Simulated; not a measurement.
# EuO: the cost of one run

Computed with an electronic-structure code (DFT LDA+U (U = 2 eV, J = 0.5 eV on Eu f), plane waves, PAW, no spin–orbit coupling unless a run says so, unless a step's input says otherwise).

1 further run of the same task is left out (it didn't finish).

**1. The starting structure**

It takes space group P-6m2 (No. 187, hexagonal). Conventional cell: a = 3.422 Å, b = 3.422 Å, c = 3.340 Å, α = 90.00°, β = 90.00°, γ = 120.00°. Eu (site symmetry -6m2) has 6 O at 2.59 Å as nearest neighbours. Around O (site symmetry -6m2) lie 6 Eu at 2.59 Å.

As a file:

```cif
data_structure
_symmetry_space_group_name_H-M 'P-6m2'
_symmetry_Int_Tables_number 187
_cell_length_a 3.4222
_cell_length_b 3.4222
_cell_length_c 3.3399
_cell_angle_alpha 90.000
_cell_angle_beta 90.000
_cell_angle_gamma 120.000
_cell_volume 33.88
loop_
_atom_site_label
_atom_site_type_symbol
_atom_site_symmetry_multiplicity
_atom_site_Wyckoff_symbol
_atom_site_fract_x
_atom_site_fract_y
_atom_site_fract_z
_atom_site_occupancy
Eu1 Eu 1 a 0.00000 0.00000 0.00000 1
O1 O 1 f 0.66667 0.33333 0.50000 1
```

An earlier series on this cell reached its lowest free state from «total moment held at first, then free, 7.00 μB per cell», perhaps among other starts.

**2. Total moment locked, 10.50 μB per cell**

The input, input.yaml:

```yaml
crystal:
  lattice:
    - [3.42223264, 0.0, 0.0]
    - [-1.71111632, 2.96374041, 0.0]
    - [0.0, 0.0, 6.67985902]
  atoms:
    - { symbol: Eu, position: [0.0, 0.0, 0.0], spin: 5.25 }
    - { symbol: O, position: [0.6666666667, 0.3333333333, 0.25] }
    - { symbol: Eu, position: [0.0, 0.0, 0.5], spin: 5.25 }
    - { symbol: O, position: [0.6666666667, 0.3333333333, 0.75] }
basis:
  ecutwfc: 420
  ecutrho_ratio: 4
kpoints:
  mp_grid: { grid: [6, 6, 3] }
hamiltonian:
  xc: lda
  hubbard:
    sites:
      - { site: 0, l: f, u: 2.0, j: 0.5, starting_ns: [{ spin: up, occupation_matrix: s0up }, { spin: down, occupation_matrix: s0down }] }
      - { site: 2, l: f, u: 2.0, j: 0.5, starting_ns: [{ spin: up, occupation_matrix: s2up }, { spin: down, occupation_matrix: s2down }] }
    occupation_matrices:
      s0up:
        matrix:
          - [0.97, 0.0, 0.0, 0.0, 0.0, 0.0, 0.0]
          - [0.0, 0.97, 0.0, 0.0, 0.0, 0.0, 0.0]
          - [0.0, 0.0, 0.97, 0.0, 0.0, 0.0, 0.0]
          - [0.0, 0.0, 0.0, 0.97, 0.0, 0.0, 0.0]
          - [0.0, 0.0, 0.0, 0.0, 0.97, 0.0, 0.0]
          - [0.0, 0.0, 0.0, 0.0, 0.0, 0.97, 0.0]
          - [0.0, 0.0, 0.0, 0.0, 0.0, 0.0, 0.97]
      s0down:
        matrix:
          - [0.02, 0.0, 0.0, 0.0, 0.0, 0.0, 0.0]
          - [0.0, 0.02, 0.0, 0.0, 0.0, 0.0, 0.0]
          - [0.0, 0.0, 0.02, 0.0, 0.0, 0.0, 0.0]
          - [0.0, 0.0, 0.0, 0.02, 0.0, 0.0, 0.0]
          - [0.0, 0.0, 0.0, 0.0, 0.02, 0.0, 0.0]
          - [0.0, 0.0, 0.0, 0.0, 0.0, 0.02, 0.0]
          - [0.0, 0.0, 0.0, 0.0, 0.0, 0.0, 0.02]
      s2up:
        matrix:
          - [0.97, 0.0, 0.0, 0.0, 0.0, 0.0, 0.0]
          - [0.0, 0.97, 0.0, 0.0, 0.0, 0.0, 0.0]
          - [0.0, 0.0, 0.97, 0.0, 0.0, 0.0, 0.0]
          - [0.0, 0.0, 0.0, 0.97, 0.0, 0.0, 0.0]
          - [0.0, 0.0, 0.0, 0.0, 0.97, 0.0, 0.0]
          - [0.0, 0.0, 0.0, 0.0, 0.0, 0.97, 0.0]
          - [0.0, 0.0, 0.0, 0.0, 0.0, 0.0, 0.97]
      s2down:
        matrix:
          - [0.02, 0.0, 0.0, 0.0, 0.0, 0.0, 0.0]
          - [0.0, 0.02, 0.0, 0.0, 0.0, 0.0, 0.0]
          - [0.0, 0.0, 0.02, 0.0, 0.0, 0.0, 0.0]
          - [0.0, 0.0, 0.0, 0.02, 0.0, 0.0, 0.0]
          - [0.0, 0.0, 0.0, 0.0, 0.02, 0.0, 0.0]
          - [0.0, 0.0, 0.0, 0.0, 0.0, 0.02, 0.0]
          - [0.0, 0.0, 0.0, 0.0, 0.0, 0.0, 0.02]
    ns_hold: { iters: 8 }
scf:
  occupations: { method: gaussian, width: 0.05 }
  lower_state_search: "off"
  max_iter: 150
output:
  forces: true
  stress: true
  eigenvalues: true
  populations: true
  hubbard: { sites: [{ site: 0, l: f }, { site: 2, l: f }] }
magnetization:
  spin_polarized: true
  initial_magnetization: 10.5
  spin_locking: { lock_magnetization: hard }
```

The typed matrices put 0.97 on the chosen orbitals and 0.02 on the others, and are held for 8 cycles. The lock stays on to the end, so the result is a constrained state.

Launch:

```console
dft run input.yaml --threads 4 --pin off --max-ram 6144MiB --backend cpu --events-out ev --progress --plain --runs-dir out
```

Q: Estimate wall time and peak memory on 4 threads of Arm Neoverse N1, shared host.

About 45 s, with a peak of 0.46 GiB.
